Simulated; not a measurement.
This script for a few random alloy cells with their mixing energies of Sc-Li random alloys with the Python package of the program (0.2.0) holds a mistake.

Script `random_alloy.py`:
```python
# -*- coding: utf-8 -*-
"""Random Sc-Li cells of 8 mixed sites, after relaxing atoms and volume at fixed cell shape."""

from collections import Counter

import dft as az
import numpy as np
from tabulate import tabulate


def fcc(a_site, a):
    return (
        az.Lattice.fcc(a)
        .space_group(225)
        .atom(a_site, (0, 0, 0))
        .primitive()
    )

A_FIRST, A_LAST = 4.64, 4.42


def run_phase(name, crystal):
    calc = crystal.calculation()
    calc = calc.functional("pbesol")
    calc = calc.basis(510)
    calc = calc.kpoints(spacing=0.16)
    calc = calc.occupations("cold", width=0.05)
    calc = calc.relax()
    calc = calc.elastic("clamped_ion")
    calc = calc.band_table()
    calc = calc.relax(force_tolerance=0.02, max_steps=30, fix_cell=["shape"])
    return calc.run(threads=1, pin="off")


def volume_per_atom(outcome):
    return abs(np.linalg.det(outcome.lattice.cell_ang)) / len(outcome.lattice.sites)


def counts(outcome):
    return Counter(site.symbol for site in outcome.lattice.sites)

phases = {"Sc": fcc("Sc", A_FIRST), "Li": fcc("Li", A_LAST)}
for k in [5]:
    a = A_FIRST + (A_LAST - A_FIRST) * k / 8
    supercell = fcc("Sc", a).supercell(2).resolved()
    for seed in [40]:
        drawn = supercell.site_disorder().occupy("Sc", Sc=8 - k, Li=k).random(seed=seed)
        phases[f"Sc{8 - k}Li{k} seed {seed}"] = drawn.crystal

done = {}
for name, crystal in phases.items():
    done[name] = run_phase(name, crystal)
    print(f"{name}: {done[name].report['energy_sigma0_ev']:.4f} eV, {len(done[name].lattice.sites)} atoms")

# mixing quantities against the straight line between the end members, both on this lattice
x = {name: counts(o)["Li"] / (counts(o)["Sc"] + counts(o)["Li"]) for name, o in done.items()}
first, last = min(x, key=x.get), max(x, key=x.get)
energy = {name: o.report["energy_sigma0_ev"] / len(o.lattice.sites) for name, o in done.items()}
volume = {name: volume_per_atom(o) for name, o in done.items()}
rows = []
for name in sorted(done, key=x.get):
    line = lambda table: (1 - x[name]) * table[first] + x[name] * table[last]
    rows.append((name, x[name], 1000 * (energy[name] - line(energy)), volume[name], 100 * (volume[name] / line(volume) - 1)))
print(tabulate(rows, headers=["cell", "x(Li)", "E_mix (meV/atom)", "V (A^3/atom)", "excess V (%)"], floatfmt=".4f", tablefmt="github"))
```

```console
$ python random_alloy.py
Traceback (most recent call last):
  File "random_alloy.py", line 52, in <module>
    done[name] = run_phase(name, crystal)
                 ~~~~~~~~~^^^^^^^^^^^^^^^
  File "random_alloy.py", line 29, in run_phase
    calc = calc.elastic("clamped_ion")
  ...
dft.errors.InputError: .elastic: this is already a relax run, and a run has one kind. Branch from the calculation before .relax(…) to get a elastic run with the same settings
$ echo $?
1
```
(Library frames cut from the traceback.)

Why does it end like this?

The fault: two kinds of run are asked of one calculation. Mended:

```diff
--- before
+++ after
@@ -27,4 +27,2 @@
     calc = calc.occupations("cold", width=0.05)
-    calc = calc.relax()
-    calc = calc.elastic("clamped_ion")
     calc = calc.band_table()
```

After the fix:

```console
$ python random_alloy.py
Sc: -2111.3219 eV, 1 atoms
Li: -203.0016 eV, 1 atoms
Sc3Li5 seed 40: -7347.0620 eV, 8 atoms
| cell           |   x(Li) |   E_mix (meV/atom) |   V (A^3/atom) |   excess V (%) |
|----------------|---------|--------------------|----------------|----------------|
| Sc             |  0.0000 |             0.0000 |        23.5455 |         0.0000 |
| Sc3Li5 seed 40 |  0.6250 |           238.9100 |        20.9487 |        -2.0983 |
| Li             |  1.0000 |             0.0000 |        20.1090 |         0.0000 |
```

What to keep in mind:
- Absolute energies stand on the zero of these potentials, so only differences at equal settings mean something.
- Atoms and volume are relaxed with the cell's shape held, which in cells of lower than cubic symmetry can hide stresses and shift volumes.
- Cells of eight mixed sites are far from the random limit, and both end members stand on the same lattice, which need not be their own. Differences under 10 to 15 meV an atom lie within the error of mesh and functional.
- The cells are prototypes set up for this calculation and needn't exist.
- Run time: 120 s on 1 thread of Arm Neoverse V1, with other jobs on the host, peak memory 0.77 GiB.
